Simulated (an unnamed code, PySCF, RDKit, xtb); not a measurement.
**C3H9FGe: which of the isomers drawn lies lowest?**

Which of a sample of isomers of C3H9FGe is the most stable in the gas at 298.15 K, and what are its properties? The sample is small against all isomers, and the most stable one of this formula need not be in it.

Plan: many cheap relaxations first (GFN2-xTB), then density-functional screening, relaxation at r2SCAN-D4/def2-SVP, vibrations (at GFN2-xTB) and a final energy. The numbers are computed, not measured.

3 further runs of the same task are left out: 3 set aside as unsound or not needed.

### 1 Drawing up candidates

Isomers were drawn by moving bonds and hydrogen atoms under normal valences; this is a sample, not all of them. O–O, O–halogen and N–halogen bonds and N–N–N chains are not drawn. That gives 13 candidates.

| label | SMILES | spin |
| --- | --- | --- |
| c161 | [CH3][GeH2][CH2]CF | singlet |
| c219 | FCC[CH2][GeH3] | singlet |
| c273 | C[CH2][Ge@H]([CH3])[F] | singlet |
| c295 | C[CH2][GeH2][CH2]F | singlet |
| c464 | [CH3][GeH]([CH3])[CH2]F | singlet |
| c485 | [CH3][GeH2][C@H](C)F | singlet |
| c585 | C[C@H]([GeH3])CF | singlet |
| c618 | CC[CH2][GeH2][F] | singlet |
| c696 | CC[C@H](F)[GeH3] | singlet |
| c718 | C[C](C)(F)[GeH3] | singlet |
| c739 | C[C@H](F)[CH2][GeH3] | singlet |
| c759 | C[CH](C)[GeH2][F] | singlet |
| c935 | [CH3][Ge]([CH3])([CH3])[F] | singlet |

Candidates are built by distance geometry, with a force field where one applies, in up to four conformers (letters a to d).

### 2 Cheap relaxation of all starts

All 31 starts are relaxed the same way. One of them, c696b (drawn by moving bonds, embedded by distance geometry and UFF), in full:

start.xyz

```xyz
14
c696b
C     -2.943175    -0.877885    -0.689294
C     -2.215848    -0.665041     0.593772
C     -0.762603    -0.267733     0.327885
F     -0.021570    -0.323607     1.487023
Ge    -0.596605     1.557868    -0.379369
H     -4.044102    -1.275172    -0.422343
H     -2.465939    -1.697991    -1.345599
H     -3.072612     0.085307    -1.322909
H     -2.695133     0.126509     1.198741
H     -2.194635    -1.556466     1.208208
H     -0.271401    -0.897719    -0.393221
H      0.894542     1.974900    -0.489792
H     -1.351902     2.548737     0.546652
H     -1.236079     1.609907    -1.830102
```

The run is started by

```console
xtb start.xyz --gfn 2 --opt
```

Output (excerpt; [...] marks lines left out):

```text
* xtb version 6.7.1
[...]
          :  # basis functions                  35          :
[...]
          :  # electrons                        32          :
[...]
          :  Hamiltonian                  GFN2-xTB          :
[...]
          :  net charge                          0          :
          :  unpaired electrons                  0          :
[...]
   *** convergence criteria satisfied after 11 iterations ***
[...]
   *** GEOMETRY OPTIMIZATION CONVERGED AFTER 18 ITERATIONS ***
[...]
   *** convergence criteria satisfied after 3 iterations ***
[...]
         ::                     SUMMARY                     ::
         :::::::::::::::::::::::::::::::::::::::::::::::::::::
         :: total energy             -17.658781914821 Eh    ::
         :: gradient norm              0.000569147093 Eh/a0 ::
         :: HOMO-LUMO gap              7.560633631048 eV    ::
         ::.................................................::
         :: SCC energy               -17.820304026367 Eh    ::
         :: -> isotropic ES            0.013308187010 Eh    ::
         :: -> anisotropic ES          0.001411631074 Eh    ::
         :: -> anisotropic XC          0.002807495764 Eh    ::
         :: -> dispersion             -0.007742348367 Eh    ::
         :: repulsion energy           0.161522111547 Eh    ::
         :: add. restraining           0.000000000000 Eh    ::
         :: total charge               0.000000000000 e     ::
         :::::::::::::::::::::::::::::::::::::::::::::::::::::
[...]
        16        2.0000           -0.4101726             -11.1614 (HOMO)
        17                         -0.1323245              -3.6007 (LUMO)
[...]
          | TOTAL ENERGY              -17.658781914821 Eh   |
          | GRADIENT NORM               0.000569147093 Eh/α |
          | HOMO-LUMO GAP               7.560633631048 eV   |
           -------------------------------------------------
[...]
```

### 3 The minima found

31 of the 31 relaxations converged; 1 ended on a minimum already found. 30 distinct structures remain, the lowest 22 here:

| label | start | SMILES after | spin | energy (kcal/mol) |
| --- | --- | --- | --- | --- |
| c618b | drawn | CC[CH2][GeH2][F] | singlet | 0.0 |
| c618c | drawn | CC[CH2][GeH2][F] | singlet | 0.3 |
| c618a | drawn | CC[CH2][GeH2][F] | singlet | 0.5 |
| c759a | drawn | C[CH](C)[GeH2][F] | singlet | 1.4 |
| c273a | drawn | C[CH2][Ge@H]([CH3])[F] | singlet | 3.3 |
| c273b | drawn | C[CH2][Ge@H]([CH3])[F] | singlet | 3.3 |
| c935b | drawn | [CH3][Ge]([CH3])([CH3])[F] | singlet | 3.6 |
| c739c | drawn | C[C@H](F)[CH2][GeH3] | singlet | 28.2 |
| c739a | drawn | C[C@H](F)[CH2][GeH3] | singlet | 28.2 |
| c739b | drawn | C[C@H](F)[CH2][GeH3] | singlet | 29.9 |
| c718a | drawn | C[C](C)(F)[GeH3] | singlet | 30.2 |
| c219d | drawn | FCC[CH2][GeH3] | singlet | 30.3 |
| c585b | drawn | C[C@H]([GeH3])CF | singlet | 31.8 |
| c696b | drawn | CC[C@H](F)[GeH3] | singlet | 32.2 |
| c696c | drawn | CC[C@H](F)[GeH3] | singlet | 32.4 |
| c696a | drawn | CC[C@H](F)[GeH3] | singlet | 32.6 |
| c219c | drawn | FCC[CH2][GeH3] | singlet | 33.4 |
| c585a | drawn | C[C@H]([GeH3])CF | singlet | 33.6 |
| c219b | drawn | FCC[CH2][GeH3] | singlet | 33.6 |
| c219a | drawn | FCC[CH2][GeH3] | singlet | 33.8 |
| c161c | drawn | [CH3][GeH2][CH2]CF | singlet | 34.7 |
| c161d | drawn | [CH3][GeH2][CH2]CF | singlet | 35.0 |

### 4 Single points on the low minima

A choice of the minima (the low ones first, few conformers of a pattern, up to a cap) and the lowest that fell apart get a single point at r2SCAN-D4/def2-SVP on the tight-binding geometry, and one at HF/STO-3G for comparison. The lowest singlets are also tried as triplets at the same geometry (label ending in t). Within 30 kcal/mol but not screened, among others: c618a, c739b. The first, c618b:

input.yaml

```yaml
crystal:
  periodic: [false, false, false]
  atoms:
    - {symbol: C, position_ang: [-3.113470, -0.406250, -0.896245]}
    - {symbol: C, position_ang: [-2.352244, -0.860569, 0.340576]}
    - {symbol: C, position_ang: [-0.865775, -0.537558, 0.245649]}
    - {symbol: F, position_ang: [1.292850, 1.482630, 0.335564]}
    - {symbol: Ge, position_ang: [-0.433355, 1.384835, 0.024853]}
    - {symbol: H, position_ang: [-4.157797, -0.704050, -0.838253]}
    - {symbol: H, position_ang: [-2.678762, -0.842411, -1.793581]}
    - {symbol: H, position_ang: [-3.069980, 0.679868, -0.985146]}
    - {symbol: H, position_ang: [-2.776327, -0.375575, 1.223348]}
    - {symbol: H, position_ang: [-2.472995, -1.940079, 0.467791]}
    - {symbol: H, position_ang: [-0.352309, -0.875585, 1.149250]}
    - {symbol: H, position_ang: [-0.420328, -1.076992, -0.593763]}
    - {symbol: H, position_ang: [-0.982751, 2.335647, 1.060695]}
    - {symbol: H, position_ang: [-0.505544, 1.991553, -1.353858]}
basis:
  gaussian:
    orbitals: def2-SVP
scf:
  lower_state_search: off
hamiltonian:
  xc: r2scan
  dispersion: d4
```

The run is started by

```console
dft run input.yaml --threads 2 --pin off --max-ram 4350MiB --events-out events.jsonl --progress --plain --runs-dir runs
```

Output (excerpt; [...] marks lines left out):

```text
Warning: RAYON_NUM_THREADS=2 ignored (pool sized by the plan → 2); use --threads N
Functional definition: r2SCAN
  name "r2SCAN"
[...]
1495 factors; their error is unknown
[...]
mean field -62478.92635174 eV, -2296.0581936893 hartree, gradient 2.7e-6 eV, S^2 0.000000; 0 other end points of the search recorded, 0 dependent functions left out
reference -62478.92636268 eV, -2296.0581940910 hartree; 34, 34 occupied and 99, 99 virtual orbitals, 1495 factors
Total energy: -62478.99516623 eV, -2296.0607225748 hartree
Checks for a lower state left out: stability, starts, cluster_reference, orbital_swaps, neighbouring_geometries, increment
```

Run time: 5.2 s. Hardware: 2 threads of Intel Xeon at 2.50GHz (Skylake/Cascade Lake), shared host.

Relative energies in kcal/mol, each column from its lowest structure that stays in one piece:

| label | SMILES | spin | GFN2-xTB | HF/STO-3G | r2SCAN-D4/def2-SVP |
| --- | --- | --- | --- | --- | --- |
| c935b | [CH3][Ge]([CH3])([CH3])[F] | singlet | 3.6 | 0.0 | 0.0 |
| c273b | C[CH2][Ge@H]([CH3])[F] | singlet | 3.3 | 11.2 | 10.3 |
| c273a | C[CH2][Ge@H]([CH3])[F] | singlet | 3.3 | 11.0 | 10.9 |
| c618c | CC[CH2][GeH2][F] | singlet | 0.3 | 18.9 | 18.7 |
| c759a | C[CH](C)[GeH2][F] | singlet | 1.4 | 21.0 | 19.3 |
| c618b | CC[CH2][GeH2][F] | singlet | 0.0 | 19.2 | 19.4 |
| c739a | C[C@H](F)[CH2][GeH3] | singlet | 28.2 | 22.0 | 44.1 |
| c739c | C[C@H](F)[CH2][GeH3] | singlet | 28.2 | 22.9 | 44.6 |
| c273bt | C[CH2][Ge@H]([CH3])[F] | triplet | – | – | 169.5 |
| c935bt | [CH3][Ge]([CH3])([CH3])[F] | triplet | – | – | 170.0 |

Measured from c935b, GFN2-xTB misplaces c618b by 23 kcal/mol against r2SCAN-D4/def2-SVP, so minima dropped on its energies alone could hide the lowest isomer.

### 5 Refinement at r2SCAN-D4/def2-SVP

5 candidates are relaxed at r2SCAN-D4/def2-SVP (chosen among the lowest in one piece). The first, c935b:

input.yaml

```yaml
crystal:
  periodic: [false, false, false]
  atoms:
    - {symbol: C, position_ang: [0.081730, 0.699871, 0.484184]}
    - {symbol: C, position_ang: [-2.837849, -0.799331, 1.178932]}
    - {symbol: C, position_ang: [-2.313031, 0.528932, -1.856581]}
    - {symbol: F, position_ang: [-0.861169, -1.799947, -0.770347]}
    - {symbol: Ge, position_ang: [-1.525615, -0.242351, -0.204272]}
    - {symbol: H, position_ang: [0.813576, 0.815893, -0.309439]}
    - {symbol: H, position_ang: [-0.180933, 1.682427, 0.862862]}
    - {symbol: H, position_ang: [0.533451, 0.125638, 1.287443]}
    - {symbol: H, position_ang: [-3.312632, 0.067235, 1.625290]}
    - {symbol: H, position_ang: [-3.603936, -1.427148, 0.734921]}
    - {symbol: H, position_ang: [-2.338654, -1.364816, 1.959681]}
    - {symbol: H, position_ang: [-1.543713, 0.653467, -2.612589]}
    - {symbol: H, position_ang: [-2.762740, 1.495658, -1.654238]}
    - {symbol: H, position_ang: [-3.076567, -0.135494, -2.249494]}
basis:
  gaussian: {orbitals: def2-SVP}
hamiltonian: {xc: r2scan, dispersion: d4}
scf: {lower_state_search: "off"}
relax: {f_tol: 0.006}
```

The run is started by

```console
dft run input.yaml --threads 2 --pin off --max-ram 4350MiB --events-out events.jsonl --progress --plain --runs-dir runs
```

Output (excerpt; [...] marks lines left out):

```text
Warning: RAYON_NUM_THREADS=2 ignored (pool sized by the plan → 2); use --threads N
[...]
Functional definition: r2SCAN
  name "r2SCAN"
[...]
1495 factors; their error is unknown
[...]
mean field -62479.76668077 eV, -2296.0890752112 hartree, gradient 1.7e-6 eV, S^2 0.000000; 0 other end points of the search recorded, 0 dependent functions left out
[...]
reference -62479.76669151 eV, -2296.0890756062 hartree; 34, 34 occupied and 99, 99 virtual orbitals, 1495 factors
[...]
Atom 10 at    -2.313960    -1.322854     1.955203 Å, force     0.000170     0.000356    -0.000066 eV/Å
Atom 11 at    -1.529048     0.667523    -2.577050 Å, force     0.000098    -0.000058     0.000335 eV/Å
Atom 12 at    -2.731587     1.488471    -1.542623 Å, force     0.000623    -0.001065     0.000116 eV/Å
Atom 13 at    -3.083236    -0.130962    -2.208862 Å, force     0.000094     0.000055     0.000375 eV/Å
Dipole moment:    -0.197193     0.462980     0.168452 e Å
Checks for a lower state left out: stability, starts, cluster_reference, orbital_swaps, neighbouring_geometries, increment
```

It took 42 s on 2 threads of Intel Xeon at 2.50GHz (Skylake/Cascade Lake), shared host.

Energy change by step (eV): 0.0000, -0.0958, -0.1122, -0.1135, -0.1138, -0.1138.

After the run. Bond lengths: C1–Ge5 1.942 Å, C2–Ge5 1.942 Å, C3–Ge5 1.942 Å, F4–Ge5 1.762 Å, C1–H6 1.100 Å, C1–H7 1.101 Å, C1–H8 1.100 Å, C2–H9 1.101 Å, C2–H10 1.100 Å, C2–H11 1.100 Å, C3–H12 1.100 Å, C3–H13 1.101 Å, C3–H14 1.100 Å. Some angles: C1–Ge5–C2 113.1°, C1–Ge5–C3 113.1°, C1–Ge5–F4 105.5°, C2–Ge5–C3 113.2°, C2–Ge5–F4 105.5°, C3–Ge5–F4 105.5°, Ge5–C1–H6 110.4°, Ge5–C1–H7 110.7°, Ge5–C1–H8 110.4°, Ge5–C2–H9 110.7°.

### 6 After refinement

| label | spin | r2SCAN-D4/def2-SVP (kcal/mol) | r2SCAN-D4/def2-SVP, relaxed (kcal/mol) | time |
| --- | --- | --- | --- | --- |
| c935b | singlet | 0.0 | 0.0 | 42 s |
| c273b | singlet | 10.3 | 10.5 | 67 s |
| c273a | singlet | 10.9 | 11.0 | 58 s |
| c618c | singlet | 18.7 | 18.6 | 90 s |
| c759a | singlet | 19.3 | 19.3 | 70 s |

c935b: Bond lengths: C1–Ge5 1.942 Å, C2–Ge5 1.942 Å, C3–Ge5 1.942 Å, F4–Ge5 1.762 Å, C1–H6 1.100 Å, C1–H7 1.101 Å, C1–H8 1.100 Å, C2–H9 1.101 Å, C2–H10 1.100 Å, C2–H11 1.100 Å, C3–H12 1.100 Å, C3–H13 1.101 Å, C3–H14 1.100 Å. Some angles: C1–Ge5–C2 113.1°, C1–Ge5–C3 113.1°, C1–Ge5–F4 105.5°, C2–Ge5–C3 113.2°, C2–Ge5–F4 105.5°, C3–Ge5–F4 105.5°, Ge5–C1–H6 110.4°, Ge5–C1–H7 110.7°, Ge5–C1–H8 110.4°, Ge5–C2–H9 110.7°.

c273b: Bond lengths: C1–C2 1.529 Å, C2–Ge5 1.948 Å, C3–Ge5 1.940 Å, F4–Ge5 1.759 Å, C1–H6 1.101 Å, C1–H7 1.102 Å, C1–H8 1.102 Å, C2–H9 1.105 Å, C2–H10 1.104 Å, Ge5–H11 1.542 Å, C3–H12 1.101 Å, C3–H13 1.100 Å, C3–H14 1.100 Å. Some angles: C1–C2–Ge5 112.6°, C2–Ge5–C3 114.2°, C2–Ge5–F4 104.7°, C3–Ge5–F4 106.3°, C1–C2–H9 111.4°, C1–C2–H10 111.0°, Ge5–C2–H9 108.3°, Ge5–C2–H10 106.9°, C2–C1–H6 110.9°, C2–C1–H7 111.5°.

c273a: Bond lengths: C1–C2 1.529 Å, C2–Ge5 1.949 Å, C3–Ge5 1.941 Å, F4–Ge5 1.756 Å, C1–H6 1.103 Å, C1–H7 1.102 Å, C1–H8 1.103 Å, C2–H9 1.103 Å, C2–H10 1.104 Å, Ge5–H11 1.542 Å, C3–H12 1.101 Å, C3–H13 1.100 Å, C3–H14 1.101 Å. Some angles: C1–C2–Ge5 113.2°, C2–Ge5–C3 113.2°, C2–Ge5–F4 106.3°, C3–Ge5–F4 106.1°, C1–C2–H9 111.1°, C1–C2–H10 111.1°, Ge5–C2–H9 107.7°, Ge5–C2–H10 107.1°, C2–C1–H6 111.8°, C2–C1–H7 111.6°.

c618c: Bond lengths: C1–C2 1.526 Å, C2–C3 1.533 Å, C3–Ge5 1.949 Å, F4–Ge5 1.757 Å, C1–H6 1.101 Å, C1–H7 1.101 Å, C1–H8 1.103 Å, C2–H9 1.105 Å, C2–H10 1.106 Å, C3–H11 1.105 Å, C3–H12 1.105 Å, Ge5–H13 1.539 Å, Ge5–H14 1.538 Å. Some angles: C1–C2–C3 113.5°, C2–C3–Ge5 114.8°, C3–Ge5–F4 108.2°, C1–C2–H9 109.4°, C1–C2–H10 109.8°, C3–C2–H9 108.9°, C3–C2–H10 109.5°, C2–C1–H6 111.2°, C2–C1–H7 111.7°, C2–C1–H8 110.8°.

### 7 Are they minima? Harmonic frequencies

The lowest few in one piece go on as finalists (c618c, c759a drop out). In this search the thermal terms come from GFN2-xTB at its own nearest minimum. The first, c935b:

start.xyz

```xyz
14
c935b
C      0.024696     0.675071     0.464428
C     -2.797356    -0.770922     1.135121
C     -2.290460     0.512100    -1.797997
F     -0.840463    -1.850652    -0.790022
Ge    -1.495087    -0.313676    -0.230794
H      0.776430     0.826356    -0.324780
H     -0.290532     1.661819     0.838692
H      0.494662     0.123016     1.292190
H     -3.260070     0.137435     1.552124
H     -3.592072    -1.402689     0.710723
H     -2.313960    -1.322854     1.955203
H     -1.529048     0.667523    -2.577050
H     -2.731587     1.488471    -1.542623
H     -3.083236    -0.130962    -2.208862
```

The run is started by

```console
xtb start.xyz --gfn 2 --ohess tight
```

Output (excerpt; [...] marks lines left out):

```text
[...]
         ::                     SUMMARY                     ::
         :::::::::::::::::::::::::::::::::::::::::::::::::::::
         :: total energy             -17.704348862438 Eh    ::
         :: gradient norm              0.000079501534 Eh/a0 ::
         :: HOMO-LUMO gap              7.561966866121 eV    ::
         ::.................................................::
         :: SCC energy               -17.881607836705 Eh    ::
         :: -> isotropic ES            0.015714779283 Eh    ::
         :: -> anisotropic ES          0.003560991943 Eh    ::
         :: -> anisotropic XC          0.007024752420 Eh    ::
         :: -> dispersion             -0.007136099700 Eh    ::
         :: repulsion energy           0.177258974268 Eh    ::
         :: add. restraining           0.000000000000 Eh    ::
         :: total charge              -0.000000000000 e     ::
         :::::::::::::::::::::::::::::::::::::::::::::::::::::
[...]
          | TOTAL ENERGY              -17.704348862438 Eh   |
          | TOTAL ENTHALPY            -17.585152610823 Eh   |
          | TOTAL FREE ENERGY         -17.629669426440 Eh   |
          | GRADIENT NORM               0.000079504682 Eh/α |
[...]
```

### 8 Thermal terms of the finalists

As xtb prints them, at 298.15 K, with its own treatment of low modes:

| label | SMILES | spin | lowest mode (cm⁻¹) | zero-point (kcal/mol) | G − E (kcal/mol) |
| --- | --- | --- | --- | --- | --- |
| c935b | [CH3][Ge]([CH3])([CH3])[F] | singlet | 67 | 68.1 | 46.9 |
| c273b | C[CH2][Ge@H]([CH3])[F] | singlet | 41 | 68.0 | 46.8 |
| c273a | C[CH2][Ge@H]([CH3])[F] | singlet | 37 | 68.0 | 46.8 |

### 9 The final energy

Single points at CCSD(T)/def2-SVP + MP2/def2-TZVPP - MP2/def2-SVP on the refined geometries decide the order.

c935b, CCSD(T)/def2-SVP:

input.yaml

```yaml
crystal:
  periodic: [false, false, false]
  atoms:
    - {symbol: C, position_ang: [0.024696, 0.675071, 0.464428]}
    - {symbol: C, position_ang: [-2.797356, -0.770922, 1.135121]}
    - {symbol: C, position_ang: [-2.290460, 0.512100, -1.797997]}
    - {symbol: F, position_ang: [-0.840463, -1.850652, -0.790022]}
    - {symbol: Ge, position_ang: [-1.495087, -0.313676, -0.230794]}
    - {symbol: H, position_ang: [0.776430, 0.826356, -0.324780]}
    - {symbol: H, position_ang: [-0.290532, 1.661819, 0.838692]}
    - {symbol: H, position_ang: [0.494662, 0.123016, 1.292190]}
    - {symbol: H, position_ang: [-3.260070, 0.137435, 1.552124]}
    - {symbol: H, position_ang: [-3.592072, -1.402689, 0.710723]}
    - {symbol: H, position_ang: [-2.313960, -1.322854, 1.955203]}
    - {symbol: H, position_ang: [-1.529048, 0.667523, -2.577050]}
    - {symbol: H, position_ang: [-2.731587, 1.488471, -1.542623]}
    - {symbol: H, position_ang: [-3.083236, -0.130962, -2.208862]}
basis:
  gaussian: {orbitals: def2-SVP}
correlation: {method: ccsd_t, frozen_orbitals: {H: 0, C: 1, Ge: 9, F: 1}}
```

The run is started by

```console
dft run input.yaml --threads 2 --pin off --max-ram 4350MiB --events-out events.jsonl --progress --plain --runs-dir runs
```

Output (excerpt; [...] marks lines left out):

```text
Warning: RAYON_NUM_THREADS=2 ignored (pool sized by the plan → 2); use --threads N
Functional definition: HF
  name "HF"
[...]
1354 factors; integrals over basis functions are off by at most 9.6e-4 eV
[...]
mean field -62403.46198010 eV, -2293.2849291828 hartree, gradient 9.3e-7 eV, S^2 0.000000; 0 other end points of the search recorded, 0 dependent functions left out
13 core orbitals not correlated: weight in the atoms' cores, before any rotation towards them, 1.000 or more for the frozen orbitals, at most 0.000 for the correlated occupied ones
reference -62403.46198010 eV, -2293.2849291828 hartree; 21, 21 occupied and 99, 99 virtual orbitals, 1354 factors
second order -23.26616985 eV of doubles, -0.00000000 eV of singles
cycle   1  -23.81951246 eV  change   -5.5e-1 eV  update   1.0e-1
[...]
cycle   8  -24.53653916 eV  change   -1.7e-5 eV  update   2.7e-5
perturbative correction -0.63028701 eV, -0.0231626202 hartree
Total energy: -62428.62880626 eV, -2294.2097929857 hartree
```

It took 59 s on 2 threads of Intel Xeon at 2.50GHz (Skylake/Cascade Lake), shared host; peak memory 0.97 GiB.

### 10 c935b at MP2/def2-TZVPP

input.yaml: that of step 9 with these lines changed.

```diff
@@ -18,3 +18,8 @@
 basis:
-  gaussian: {orbitals: def2-SVP}
-correlation: {method: ccsd_t, frozen_orbitals: {H: 0, C: 1, Ge: 9, F: 1}}
+  gaussian:
+    orbitals: def2-TZVPP
+magnetization:
+  spin_polarized: false
+correlation:
+  method: mp2
+  frozen_orbitals: {H: 0, C: 1, Ge: 9, F: 1}
```

The run is started by

```console
dft run input.yaml --threads 2 --pin off --max-ram 4350MiB --events-out events.jsonl --progress --plain --runs-dir runs
```

Output (excerpt; [...] marks lines left out):

```text
Warning: RAYON_NUM_THREADS=2 ignored (pool sized by the plan → 2); use --threads N
Functional definition: HF
  name "HF"
[...]
1758 factors; integrals over basis functions are off by at most 1.1e-3 eV
[...]
mean field -62417.78034651 eV, -2293.8111194431 hartree, gradient 8.6e-7 eV, S^2 0.000000; 0 other end points of the search recorded, 0 dependent functions left out
13 core orbitals not correlated: weight in the atoms' cores, before any rotation towards them, 1.000 or more for the frozen orbitals, at most 0.000 for the correlated occupied ones
reference -62417.78034651 eV, -2293.8111194431 hartree; 21, 21 occupied and 264, 264 virtual orbitals, 1758 factors
second order -28.53020251 eV of doubles, -0.00000000 eV of singles
Total energy: -62446.31054902 eV, -2294.8595850468 hartree
```

It took 24 s on 2 threads of Intel Xeon at 2.50GHz (Skylake/Cascade Lake), shared host; peak memory 0.88 GiB.

[end of part 1 of 2]
